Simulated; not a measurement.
# K2ZrO2: what a guessed cell relaxes into, part 2 of 3

The task: take a trial cell of K2ZrO2 to zero force and stress.

DFT PBE, scalar-relativistic, plane waves, PAW. Earlier steps stand in the parts before.

**4. Spin check on a coarse mesh**

input.yaml

```yaml
crystal:
  lattice:
    - [3.3691517214, 0.0, 0.0]
    - [-1.6845758607, 2.91777098, 0.0]
    - [0.0, 0.0, 10.1950052931]
  atoms:
    - { symbol: K, position: [0.6666666667, 0.3333333333, 0.3000912611] }
    - { symbol: K, position: [0.3333333333, 0.6666666667, 0.6999087389] }
    - { symbol: Zr, position: [0.0, 0.0, 0.0], spin: 1.0 }
    - { symbol: O, position: [0.3333333333, 0.6666666667, 0.1120886789] }
    - { symbol: O, position: [0.6666666667, 0.3333333333, 0.8879113211] }
basis:
  ecutwfc: 420
kpoints:
  mp_grid: { grid: [6, 6, 2] }
hamiltonian:
  xc: pbe
scf:
  occupations: { method: gaussian, width: 0.1 }
  lower_state_search: "off"
output:
  forces: true
  stress: true
  eigenvalues: true
  populations: true
magnetization:
  spin_polarized: true
```

Launch:

```console
> dft run input.yaml --threads 1 --pin off --max-ram 2560MiB --backend cpu --events-out ev --progress --plain --runs-dir out
```

What it wrote, shortened:

```text
[...]
SCF converged after 21 iterations
Magnetization: 0.1546 μB (21.0773 up, 20.9227 down)
Absolute magnetization: 0.1547 μB (∫|ρ↑−ρ↓|, with the PAW one-centre terms)
Spin contamination: 0.0050 ħ² per cell (⟨S²⟩ above its minimum at these occupations)
[...]
        0.000000      -0.030846       0.000000
       -0.000000      -0.000000       0.149311
  P = ⅓ Tr σ = 0.0292 GPa (0.292 kbar)
--- Band table (eV; the first three rows and the last of 28) ---
[... band rows left out ...]
[...]
--- Löwdin populations: 5 sites ---
  site symbol       q [e]    m [muB]
     0      K      8.4989     0.0452
     1      K      8.4989     0.0452
     2     Zr     10.9878     0.0370
     3      O      6.8399     0.0030
     4      O      6.8399     0.0030
  spilling = 0.007969 (of n_electrons = 42.000000)
```

Run time: 8.4 s. Hardware: 1 thread of Intel Xeon Platinum 8259CL at 2.50GHz (Skylake/Cascade Lake), shared host; peak memory 0.46 GiB.

Per atom:

| atom | moment in the atom's sphere (μB) | Löwdin electrons |
| --- | --- | --- |
| K1 | 0.01 | 8.50 |
| K2 | 0.01 | 8.50 |
| Zr3 | 0.01 | 10.99 |
| O4 | 0.00 | 6.84 |
| O5 | 0.00 | 6.84 |

The Löwdin counts miss 0.33 of the 42 electrons, which the atomic orbitals do not span, so they are no charges.

The same cell is solved with trial moments on Zr. The largest site moment that stays is 0.01 μB and the cell's total 0.15 μB. The workflow keeps spin only above 0.25 μB on a site, so the next run goes without spin.

**5. Final relaxation**

The end of the coarse run is made exact in the group found at a tolerance of 0.06 Å and reduced to its primitive cell.

input.yaml

```yaml
crystal:
  lattice:
    - [3.3691517214, 0.0, 0.0]
    - [-1.6845758607, 2.91777098, 0.0]
    - [0.0, 0.0, 10.1950052931]
  atoms:
    - { symbol: K, position: [0.6666666667, 0.3333333333, 0.3000912611] }
    - { symbol: K, position: [0.3333333333, 0.6666666667, 0.6999087389] }
    - { symbol: Zr, position: [0.0, 0.0, 0.0] }
    - { symbol: O, position: [0.3333333333, 0.6666666667, 0.1120886789] }
    - { symbol: O, position: [0.6666666667, 0.3333333333, 0.8879113211] }
basis:
  ecutwfc: 420
kpoints:
  mp_grid: { grid: [12, 12, 4] }
hamiltonian:
  xc: pbe
scf:
  occupations: { method: gaussian, width: 0.1 }
output:
  forces: true
  stress: true
  eigenvalues: true
  write_density: true
  write_potential: true
  elf: true
  volumetric_format: npy
relax:
  adjacent_minimum: "off"
  f_tol: 0.01
  max_steps: 80
  cell: { stress_tol: 0.05 }
```

Launch:

```console
> dft run input.yaml --threads 1 --pin off --max-ram 2560MiB --backend cpu --events-out ev --progress --plain --runs-dir out
```

What it wrote:

```text
Warning: RAYON_NUM_THREADS=1 ignored (pool sized by the plan → 1); use --threads N
[... 10 set-up lines as earlier in the session ...]
Crystal: 5 atoms, lattice volume = 100.221 Å³
Basis set: ecut = 420 eV, 1955 PW (Γ), exchange–correlation on 48×48×144 points (8 copies of the dense FFT grid, shifted against one another)
Bands: 26, of which v1, the nominal top of the filled ones, is band 21 counted from 1 (20 counted from 0)
[... 1 set-up line as earlier in the session ...]
Space group: P-3m1 (ITA 164), of the structure as read, at distance tolerance 4.6e-5 Å
k-points: 69 of 576
[... 10 set-up lines as earlier in the session ...]
SCF iter   1: F=—  HF=-8398.111948 eV  |F-HF|=—  |Δ(HF+E_count)|=         —  Δρ=6.06e-3  dr2=4.39e-1  ethr=1.77e-3  ⟨swp⟩=5.1  Hψ=8147  notcnv=0
preconditioner: auto → Kerker (q_TF=auto, 2.360 Å⁻¹)  [metal: Δε(μ)=0.010 eV  Ē_g=12.839 eV  σ=0.100 eV  W_gap=0.06  n_scr=24 (ndim 8)  ℏωp=20.3 eV  f_vac=0.000  D(μ)=3.08/eV (n_scr^D=24)]
SCF iter   2: F=—  HF=-8398.088248 eV  |F-HF|=—  |Δ(HF+E_count)|=   2.37e-2  Δρ=2.76e-3  dr2=1.32e-1  ethr=1.04e-3  ⟨swp⟩=1.0  Hψ=2346  notcnv=0
SCF iter   3: F=—  HF=-8398.076972 eV  |F-HF|=—  |Δ(HF+E_count)|=   1.13e-2  Δρ=1.26e-3  dr2=1.80e-2  ethr=3.14e-4  ⟨swp⟩=1.3  Hψ=1783  notcnv=0
SCF iter   4: F=—  HF=-8398.075409 eV  |F-HF|=—  |Δ(HF+E_count)|=   1.56e-3  Δρ=1.10e-3  dr2=2.91e-3  ethr=4.29e-5  ⟨swp⟩=1.4  Hψ=2048  notcnv=0
SCF iter   5: F=—  HF=-8398.075152 eV  |F-HF|=—  |Δ(HF+E_count)|=   2.57e-4  Δρ=3.81e-4  dr2=3.37e-4  ethr=6.94e-6  ⟨swp⟩=2.0  Hψ=2166  notcnv=0
SCF iter   6: F=—  HF=-8398.075150 eV  |F-HF|=—  |Δ(HF+E_count)|=   2.83e-6  Δρ=1.28e-4  dr2=1.35e-4  ethr=8.02e-7  ⟨swp⟩=2.0  Hψ=2110  notcnv=0
SCF iter   7: F=—  HF=-8398.075144 eV  |F-HF|=—  |Δ(HF+E_count)|=   5.27e-6  Δρ=4.49e-5  dr2=5.08e-6  ethr=3.22e-7  ⟨swp⟩=1.3  Hψ=1786  notcnv=0
SCF iter   8: F=—  HF=-8398.075108 eV  |F-HF|=—  |Δ(HF+E_count)|=   3.66e-5  Δρ=2.78e-5  dr2=6.48e-6  ethr=1.21e-8  ⟨swp⟩=2.1  Hψ=2630  notcnv=0  defer=14
SCF iter   9: F=—  HF=-8398.075107 eV  |F-HF|=—  |Δ(HF+E_count)|=   1.94e-7  Δρ=1.60e-5  dr2=2.96e-6  ethr=1.21e-8  ⟨swp⟩=1.0  Hψ=1765  notcnv=0  defer=14
SCF iter  10: F=—  HF=-8398.075107 eV  |F-HF|=—  |Δ(HF+E_count)|=   2.15e-7  Δρ=3.83e-6  dr2=1.67e-7  ethr=7.04e-9  ⟨swp⟩=1.0  Hψ=1765  notcnv=0  defer=14
SCF iter  11: F=-8398.075107 eV  HF=-8398.075107 eV  |F-HF|=2.98e-9  |Δ(HF+E_count)|=   1.41e-8  Δρ=6.52e-7  dr2=3.64e-9  ethr=2.38e-10  ⟨swp⟩=8.8  Hψ=9940  notcnv=0
SCF 1 converged in 11 iterations: F = -8398.075107 eV  dr2 = 3.64e-9
relax step   1: F+E_penalty+E_count = -8398.07510721 eV  Δ(F+E_penalty+E_count) = +0.000e0 eV  max|allowed force component| = 1.400e-1 eV/Å  Δτ_max = 0.0000 Å  P = -0.042 GPa  Ω = 100.221 Å³  (11 SCF iters, dr2 threshold 1.00e-7 eV, accepted)
Crystal: 5 atoms, lattice volume = 99.816 Å³
Basis set: ecut = 420 eV, 1979 PW (Γ), exchange–correlation on 48×48×144 points (8 copies of the dense FFT grid, shifted against one another)
Initial density: handed on by an earlier stage of this run
Initial wavefunctions: those handed on with the density
iter 1 solved again at ethr=4.09e-4 eV; its pass at ethr=3.10e-3 eV (dr2=1.72e-1 eV) is discarded
SCF iter   1: F=—  HF=-8398.096037 eV  |F-HF|=—  |Δ(HF+E_count)|=         —  Δρ=3.73e-3  dr2=1.70e-1  ethr=4.09e-4  ⟨swp⟩=1.0  Hψ=10181  notcnv=0
preconditioner: auto → Kerker (q_TF=auto, 2.362 Å⁻¹)  [metal: Δε(μ)=0.011 eV  Ē_g=12.883 eV  σ=0.100 eV  W_gap=0.06  n_scr=24 (ndim 8)  ℏωp=20.4 eV  f_vac=0.000  D(μ)=2.58/eV (n_scr^D=6)]
SCF iter   2: F=—  HF=-8398.086908 eV  |F-HF|=—  |Δ(HF+E_count)|=   9.13e-3  Δρ=1.93e-3  dr2=5.84e-2  ethr=4.05e-4  ⟨swp⟩=1.0  Hψ=1794  notcnv=0
SCF iter   3: F=—  HF=-8398.081859 eV  |F-HF|=—  |Δ(HF+E_count)|=   5.05e-3  Δρ=1.70e-3  dr2=9.37e-3  ethr=1.39e-4  ⟨swp⟩=1.0  Hψ=1795  notcnv=0
SCF iter   4: F=—  HF=-8398.080887 eV  |F-HF|=—  |Δ(HF+E_count)|=   9.72e-4  Δρ=7.08e-4  dr2=1.75e-3  ethr=2.23e-5  ⟨swp⟩=1.9  Hψ=2321  notcnv=0
SCF iter   5: F=—  HF=-8398.080628 eV  |F-HF|=—  |Δ(HF+E_count)|=   2.58e-4  Δρ=2.72e-4  dr2=1.80e-4  ethr=4.17e-6  ⟨swp⟩=2.0  Hψ=2158  notcnv=0
SCF iter   6: F=—  HF=-8398.080613 eV  |F-HF|=—  |Δ(HF+E_count)|=   1.47e-5  Δρ=8.40e-5  dr2=7.12e-5  ethr=4.28e-7  ⟨swp⟩=2.0  Hψ=2193  notcnv=0
SCF iter   7: F=—  HF=-8398.080610 eV  |F-HF|=—  |Δ(HF+E_count)|=   3.68e-6  Δρ=3.71e-5  dr2=1.44e-5  ethr=1.70e-7  ⟨swp⟩=1.0  Hψ=1794  notcnv=0
SCF iter   8: F=-8398.080609 eV  HF=-8398.080609 eV  |F-HF|=1.15e-7  |Δ(HF+E_count)|=   9.62e-7  Δρ=6.56e-6  dr2=1.90e-7  ethr=1.19e-9  ⟨swp⟩=7.4  Hψ=11572  notcnv=0
SCF 2 converged in 8 iterations: F = -8398.080609 eV  dr2 = 1.90e-7
relax step   2: F+E_penalty+E_count = -8398.08060867 eV  Δ(F+E_penalty+E_count) = -5.501e-3 eV  max|allowed force component| = 3.062e-2 eV/Å  Δτ_max = 0.0226 Å  P = +0.059 GPa  Ω = 99.816 Å³  energy of the carried Pulay correction = +5.839e-4 eV  (8 SCF iters, dr2 threshold 5.00e-7 eV, accepted)
Crystal: 5 atoms, lattice volume = 99.344 Å³
iter 1 solved again at ethr=6.42e-5 eV; its pass at ethr=3.10e-3 eV (dr2=2.70e-2 eV) is discarded
SCF iter   1: F=—  HF=-8398.083964 eV  |F-HF|=—  |Δ(HF+E_count)|=         —  Δρ=2.24e-3  dr2=2.99e-2  ethr=6.42e-5  ⟨swp⟩=1.0  Hψ=8611  notcnv=0
preconditioner: auto → Kerker (q_TF=auto, 2.364 Å⁻¹)  [metal: Δε(μ)=0.031 eV  Ē_g=12.843 eV  σ=0.100 eV  W_gap=0.17  n_scr=24 (ndim 8)  ℏωp=20.4 eV  f_vac=0.000  D(μ)=1.58/eV (n_scr^D=4)]
SCF iter   2: F=—  HF=-8398.081947 eV  |F-HF|=—  |Δ(HF+E_count)|=   2.02e-3  Δρ=9.60e-4  dr2=8.23e-3  ethr=6.42e-5  ⟨swp⟩=1.0  Hψ=1794  notcnv=0
SCF iter   3: F=—  HF=-8398.081210 eV  |F-HF|=—  |Δ(HF+E_count)|=   7.37e-4  Δρ=5.66e-4  dr2=1.03e-3  ethr=1.96e-5  ⟨swp⟩=1.0  Hψ=1795  notcnv=0
SCF iter   4: F=—  HF=-8398.081069 eV  |F-HF|=—  |Δ(HF+E_count)|=   1.41e-4  Δρ=2.90e-4  dr2=2.14e-4  ethr=2.44e-6  ⟨swp⟩=2.1  Hψ=2151  notcnv=0
SCF iter   5: F=—  HF=-8398.081024 eV  |F-HF|=—  |Δ(HF+E_count)|=   4.45e-5  Δρ=9.14e-5  dr2=1.40e-5  ethr=5.10e-7  ⟨swp⟩=2.8  Hψ=2827  notcnv=0
SCF iter   6: F=—  HF=-8398.081032 eV  |F-HF|=—  |Δ(HF+E_count)|=   7.47e-6  Δρ=2.17e-5  dr2=1.07e-6  ethr=3.34e-8  ⟨swp⟩=1.7  Hψ=1986  notcnv=0
SCF iter   7: F=—  HF=-8398.081032 eV  |F-HF|=—  |Δ(HF+E_count)|=   2.33e-8  Δρ=7.93e-6  dr2=1.05e-7  ethr=2.54e-9  ⟨swp⟩=2.7  Hψ=3007  notcnv=0
SCF iter   8: F=-8398.081032 eV  HF=-8398.081032 eV  |F-HF|=2.00e-9  |Δ(HF+E_count)|=   1.86e-9  Δρ=2.23e-6  dr2=1.05e-8  ethr=1.40e-10  ⟨swp⟩=7.7  Hψ=10285  notcnv=0
SCF 3 converged in 8 iterations: F = -8398.081032 eV  dr2 = 1.05e-8
relax step   3: F+E_penalty+E_count = -8398.08103169 eV  Δ(F+E_penalty+E_count) = -4.230e-4 eV  max|allowed force component| = 3.377e-2 eV/Å  Δτ_max = 0.0192 Å  P = -0.064 GPa  Ω = 99.344 Å³  energy of the carried Pulay correction = +1.266e-3 eV  (8 SCF iters, dr2 threshold 5.86e-8 eV, rejected (line search))
Crystal: 5 atoms, lattice volume = 99.652 Å³
iter 1 solved again at ethr=3.61e-5 eV; its pass at ethr=3.10e-3 eV (dr2=1.52e-2 eV) is discarded
SCF iter   1: F=—  HF=-8398.082888 eV  |F-HF|=—  |Δ(HF+E_count)|=         —  Δρ=1.52e-3  dr2=1.50e-2  ethr=3.61e-5  ⟨swp⟩=1.0  Hψ=8478  notcnv=0
preconditioner: auto → Kerker (q_TF=auto, 2.362 Å⁻¹)  [metal: Δε(μ)=0.014 eV  Ē_g=12.886 eV  σ=0.100 eV  W_gap=0.08  n_scr=24 (ndim 8)  ℏωp=20.4 eV  f_vac=0.000  D(μ)=1.80/eV (n_scr^D=4)]
SCF iter   2: F=—  HF=-8398.081806 eV  |F-HF|=—  |Δ(HF+E_count)|=   1.08e-3  Δρ=7.22e-4  dr2=6.05e-3  ethr=3.57e-5  ⟨swp⟩=1.0  Hψ=1794  notcnv=0
SCF iter   3: F=—  HF=-8398.081231 eV  |F-HF|=—  |Δ(HF+E_count)|=   5.76e-4  Δρ=5.79e-4  dr2=7.28e-4  ethr=1.44e-5  ⟨swp⟩=1.0  Hψ=1796  notcnv=0
SCF iter   4: F=—  HF=-8398.081122 eV  |F-HF|=—  |Δ(HF+E_count)|=   1.09e-4  Δρ=2.71e-4  dr2=1.27e-4  ethr=1.73e-6  ⟨swp⟩=2.0  Hψ=2230  notcnv=0
SCF iter   5: F=—  HF=-8398.081095 eV  |F-HF|=—  |Δ(HF+E_count)|=   2.74e-5  Δρ=7.18e-5  dr2=1.68e-5  ethr=3.02e-7  ⟨swp⟩=2.0  Hψ=2277  notcnv=0
SCF iter   6: F=—  HF=-8398.081088 eV  |F-HF|=—  |Δ(HF+E_count)|=   7.18e-6  Δρ=2.53e-5  dr2=5.73e-6  ethr=3.99e-8  ⟨swp⟩=2.1  Hψ=2353  notcnv=0
SCF iter   7: F=—  HF=-8398.081087 eV  |F-HF|=—  |Δ(HF+E_count)|=   6.11e-7  Δρ=8.89e-6  dr2=2.68e-7  ethr=1.36e-8  ⟨swp⟩=1.0  Hψ=1795  notcnv=0
SCF iter   8: F=—  HF=-8398.081087 eV  |F-HF|=—  |Δ(HF+E_count)|=   3.61e-7  Δρ=2.59e-6  dr2=1.93e-8  ethr=6.38e-10  ⟨swp⟩=2.2  Hψ=2379  notcnv=0
SCF iter   9: F=—  HF=-8398.081087 eV  |F-HF|=—  |Δ(HF+E_count)|=   2.46e-9  Δρ=7.92e-7  dr2=1.22e-9  ethr=4.59e-11  ⟨swp⟩=2.0  Hψ=2290  notcnv=0
SCF iter  10: F=—  HF=-8398.081087 eV  |F-HF|=—  |Δ(HF+E_count)|=  6.91e-11  Δρ=2.28e-7  dr2=1.60e-10  ethr=2.92e-12  ⟨swp⟩=2.8  Hψ=3212  notcnv=0
SCF iter  11: F=-8398.081087 eV  HF=-8398.081087 eV  |F-HF|=0.00e0  |Δ(HF+E_count)|=  1.09e-11  Δρ=7.83e-8  dr2=1.19e-11  ethr=1.00e-12  ⟨swp⟩=5.1  Hψ=7407  notcnv=0
SCF 4 converged in 11 iterations: F = -8398.081087 eV  dr2 = 1.19e-11
relax step   4: F+E_penalty+E_count = -8398.08108678 eV  Δ(F+E_penalty+E_count) = -4.781e-4 eV  max|allowed force component| = 3.208e-3 eV/Å  Δτ_max = 0.0053 Å  P = +0.002 GPa  Ω = 99.652 Å³  energy of the carried Pulay correction = +8.209e-4 eV  (11 SCF iters, accepted)
Initial wavefunctions: pseudopotential atomic-orbital guess (no wavefunctions were taken with the density)
iter 1 solved again at ethr=8.68e-7 eV; its pass at ethr=3.10e-3 eV (dr2=3.65e-4 eV) is discarded
SCF iter   1: F=—  HF=-8398.080351 eV  |F-HF|=—  |Δ(HF+E_count)|=         —  Δρ=5.01e-5  dr2=2.26e-7  ethr=8.68e-7  ⟨swp⟩=2.7  Hψ=12214  notcnv=0
eigensolver tolerance schedule: the retry pair's looser diagonalisation over-reported the residual by 1609.59 of it (diagonalisation noise at 0.82 of the residual, at the tolerance the schedule requests for it); recorded, not acted on — ethr = c·dr2/N_el stays at c = 1.0e-1
preconditioner: auto → Kerker (q_TF=auto, 2.362 Å⁻¹)  [metal: Δε(μ)=0.045 eV  Ē_g=12.864 eV  σ=0.100 eV  W_gap=0.24  n_scr=24 (ndim 8)  ℏωp=20.4 eV  f_vac=0.000  D(μ)=1.69/eV (n_scr^D=4)]
SCF iter   2: F=—  HF=-8398.080353 eV  |F-HF|=—  |Δ(HF+E_count)|=   1.29e-6  Δρ=2.54e-5  dr2=6.55e-8  ethr=5.39e-10  ⟨swp⟩=2.0  Hψ=3255  notcnv=0
SCF iter   3: F=—  HF=-8398.080356 eV  |F-HF|=—  |Δ(HF+E_count)|=   3.21e-6  Δρ=7.20e-6  dr2=9.34e-9  ethr=1.56e-10  ⟨swp⟩=2.0  Hψ=2832  notcnv=0
SCF iter   4: F=—  HF=-8398.080356 eV  |F-HF|=—  |Δ(HF+E_count)|=   1.97e-7  Δρ=4.80e-7  dr2=4.54e-10  ethr=2.22e-11  ⟨swp⟩=2.0  Hψ=2832  notcnv=0
SCF iter   5: F=—  HF=-8398.080356 eV  |F-HF|=—  |Δ(HF+E_count)|=  3.20e-10  Δρ=2.20e-7  dr2=5.22e-11  ethr=1.08e-12  ⟨swp⟩=2.1  Hψ=2432  notcnv=0
SCF iter   6: F=-8398.080356 eV  HF=-8398.080356 eV  |F-HF|=0.00e0  |Δ(HF+E_count)|=  3.64e-12  Δρ=6.70e-8  dr2=5.09e-12  ethr=1.00e-12  ⟨swp⟩=5.0  Hψ=6922  notcnv=0
SCF 5 converged in 6 iterations: F = -8398.080356 eV  dr2 = 5.09e-12
relax step   5: F+E_penalty+E_count = -8398.08035613 eV  Δ(F+E_penalty+E_count) = +7.307e-4 eV  max|allowed force component| = 3.197e-3 eV/Å  Δτ_max = 0.0000 Å  P = -0.010 GPa  Ω = 99.652 Å³  stress off target by 3.03e-2 GPa  SCF on the basis re-selected at this cell (its energy is not comparable with the rows above)  (6 SCF iters)
basis re-selected at this cell: Δ(F+E_penalty+E_count) = +7.307e-4 eV, ΔP = -0.012 GPa vs the last step (what re-selecting the basis moved, of the pressure what is left beyond the Pulay correction that the steps carried, after the strain that the cell walked since its last selection, with what the two solves' SCF thresholds leave and, on support functions, any second-order correction that the steps lacked; it is no measure of the basis error at this ecutwfc). This SCF's stress stands 3.03e-2 GPa from its target on what of the cell is left free (relax.cell.stress_tol is 5.00e-2 GPa) and its largest allowed force component is 3.20e-3 eV/Å (relax.f_tol is 1.00e-2 eV/Å): within both
SCF converged after 6 iterations
Free energy (F): -8398.080356 eV
Harris-Foulkes:  -8398.080356 eV  (|F-HF|=0.00e0)
Internal energy: -8398.071883 eV  (E = F + TS)
E sigma→0 (E₀):  -8398.076119 eV
Entropy (-TS):   -0.008473 eV (-1.695 meV/atom)
Fermi energy:    9.468253 eV
--- Per-component energies (eV) ---
  E_band       = -343.706482
  E_kinetic    = 1193.568983
  E_local      = -4391.436721  (includes V_loc(G=0)·N_el)
  E_nonlocal   = 200.096493
  E_hartree    = 1787.001196
  E_xc         = -581.495697
  E_vxc        = -711.674487  (∫ρ·V_xc dr)
  E_paw        = -4832.878558  (= ΣΔE_a)
  E_vpaw       = -208.268004  (= ΣTr[D̂ρ^β])
  E_aug_tail   = 0.004799  (compensation charges beyond the density's cutoff)
  E_ewald      = -1772.932380
  E_smearing   = -0.008473  (= −TS)
  E_closure    = 0.000000  (closes the sum)
  Σ components = -8398.080356   (vs F -8398.080356, Δ=0.00e0)
--- Forces (eV/Å), atoms counted from 1 ---
  atom   1  K      0.00000000     0.00000000     0.00319714
  atom   2  K     -0.00000000    -0.00000000    -0.00319714
  atom   3  Zr     0.00000000    -0.00000000     0.00000000
  atom   4  O      0.00000000    -0.00000000    -0.00068992
  atom   5  O      0.00000000     0.00000000     0.00068992
  max |Σ_I F_I| component: 2.10e-30 eV/Å
--- Stress (GPa, compression-positive) ---
       -0.030260      -0.000000      -0.000000
        0.000000      -0.030260      -0.000000
        0.000000      -0.000000       0.029560
  P = ⅓ Tr σ = -0.0103 GPa (-0.103 kbar)
--- Band table (eV; the first three rows and the last of 69) ---
  k-point 0: bands = ["-41.0594", "-22.9783", "-22.9767", "-19.2420", "-18.8685", "-18.8685", "-10.8014", "-9.9081", "-6.3037", "-6.2081", "-6.0128", "-6.0128", "-6.0109", "-6.0109", "2.4446", "3.0590", "3.0590", "4.4684", "4.9634", "4.9634", "7.4683", "9.8889", "10.0068", "10.0068", "10.3521", "11.1418"]
  k-point 1: bands = ["-41.0594", "-22.9792", "-22.9757", "-19.2420", "-18.8685", "-18.8685", "-10.8010", "-9.9086", "-6.2921", "-6.2197", "-6.0127", "-6.0127", "-6.0110", "-6.0110", "2.4510", "3.0589", "3.0589", "4.4438", "4.9634", "4.9634", "7.5644", "9.6247", "10.0069", "10.0069", "10.4015", "11.3162"]
  k-point 2: bands = ["-41.0594", "-22.9798", "-22.9752", "-19.2420", "-18.8685", "-18.8685", "-10.8007", "-9.9092", "-6.2741", "-6.2376", "-6.0125", "-6.0125", "-6.0112", "-6.0112", "2.4576", "3.0588", "3.0588", "4.4197", "4.9634", "4.9634", "7.6730", "9.4028", "10.0070", "10.0070", "10.4202", "11.4764"]
  k-point 68: bands = ["-40.9874", "-22.7883", "-22.7883", "-19.3661", "-19.3661", "-19.0021", "-10.1277", "-10.1277", "-6.7442", "-6.7405", "-6.6530", "-6.6530", "-6.1979", "-6.1979", "3.1401", "3.1401", "3.2297", "3.9659", "3.9659", "4.4210", "9.9222", "10.6720", "10.6720", "11.4378", "11.9440", "11.9440"]
--- Relaxed structure (4 steps of the walk, 3 accepted, 1 SCFs on fresh bases) ---
  F+E_penalty+E_count = -8398.08035613 eV   max|allowed force component| = 3.197e-3 eV/Å   (the final SCF, on the basis selected at the relaxed cell)
  cell:  # Å, volume = 99.6516 Å³
    - [3.3527715351677148, 1.7880704079252985e-32, -3.475269899999843e-19]
    - [-1.6763857675838574, 2.903585322540593, 1.7376349499998924e-19]
    - [-1.0516117395372412e-18, -6.763344596967458e-33, 10.236368445422222]
  atoms:
    - { symbol: K, position: [0.6666666666666665, 0.33333333333333326, 0.2983938006479448] }
    - { symbol: K, position: [0.33333333333333326, 0.6666666666666665, 0.7016061993520551] }
    - { symbol: Zr, position: [-2.335136903758975e-34, -3.5203675821661206e-35, 1.7015424966486986e-20] }
    - { symbol: O, position: [0.33333333333333326, 0.6666666666666665, 0.11433277657541135] }
    - { symbol: O, position: [0.6666666666666665, 0.33333333333333326, 0.8856672234245885] }
```

Wall time 53 s (1 thread of Intel Xeon Platinum 8259CL at 2.50GHz (Skylake/Cascade Lake), shared host); peak memory 0.53 GiB.

Step by step:

| step | energy from step 1 (eV/cell) | largest force component (eV/Å) | pressure (GPa) | volume (Å³) |
| --- | --- | --- | --- | --- |
| 1 | 0.0000 | 0.1400 | -0.04 | 100.22 |
| 2 | -0.0055 | 0.0306 | 0.06 | 99.82 |
| 3 | -0.0059 | 0.0338 | -0.06 | 99.34 |
| 4 | -0.0060 | 0.0032 | 0.00 | 99.65 |
| 5 | -0.0052 | 0.0032 | -0.01 | 99.65 |

Step 1 is the start. Step 5 repeats the geometry before it on a plane-wave basis chosen anew for that cell, so its energy need not be comparable with the rows above. Step 3 was tried and not accepted.

|  | before | after | change |
| --- | --- | --- | --- |
| a (Å) | 3.369 | 3.353 | -0.5 % |
| b (Å) | 3.369 | 3.353 | -0.5 % |
| c (Å) | 10.195 | 10.236 | +0.4 % |
| volume (Å³/atom) | 20.04 | 19.93 | -0.6 % |
| shortest distance (Å) | 2.256 | 2.262 | +0.3 % |
| space group (0.01 Å) | P-3m1 | P-3m1 | same |

Forces and stress were held to the start's 12 operations: a distortion of lower symmetry was not tested.

Density in a lattice plane of the grid's cell (edges 3.35 and 10.24 Å, at 0.333 of the third edge), which holds K and O.

Values in e/Å³, 12 rows by 6 columns:
```
0.26 0.17 0.26 1.69 5.04 1.65
0.14 0.06 0.14 0.88 2.56 0.87
0.15 0.29 0.16 0.07 0.08 0.07
0.18 0.39 0.20 0.05 0.03 0.05
0.04 0.05 0.04 0.03 0.03 0.03
0.03 0.03 0.03 0.03 0.03 0.03
0.04 0.03 0.04 0.09 0.16 0.09
0.18 0.04 0.20 1.99 3.80 1.99
0.15 0.05 0.16 1.45 3.12 1.45
0.14 0.22 0.14 0.08 0.09 0.08
0.26 0.45 0.26 0.10 0.06 0.09
0.36 0.70 0.33 0.18 0.21 0.19
```
Columns run along the first of these edges and rows up along the second, over one cell in 6 and 12 even steps from the bottom left corner. Atoms in the plane (fractional): K at (0.67, 0.30), O at (0.67, 0.89).

ELF in the same plane.

Ten even steps from ' ' (0.02) to '@' (0.88):
```
..::....##%%%%++
--    ++@@++##%%
--    ++@@%%@@%%
      ..++%%%%==
..++==..  ....  
++%%##--        
::++==..        
        ..::::  
::..::--++****==
######**++====++
::++==..        
        --**++::
::    ++@@@@@@@@
++    ##@@##%%@@
..    ==@@@@@@@@
  ::..  ::**++..
--**++::        
--====::..    ..
........  ....  
..==--....--::..
```
Columns run along the first of these edges and rows up along the second, over one cell in 8 and 20 even steps from the bottom left corner. Atoms in the plane (fractional): K at (0.67, 0.30), O at (0.67, 0.89).

Both are smooth fields of the valence electrons: close to the nuclei they are not physical.

The highest ELF values outside the cores: 0.85 in the shell around O, 0.6 Å from O; 0.81 between the atoms, 2.8 Å from K.

(Continued in part 3 of 3.)
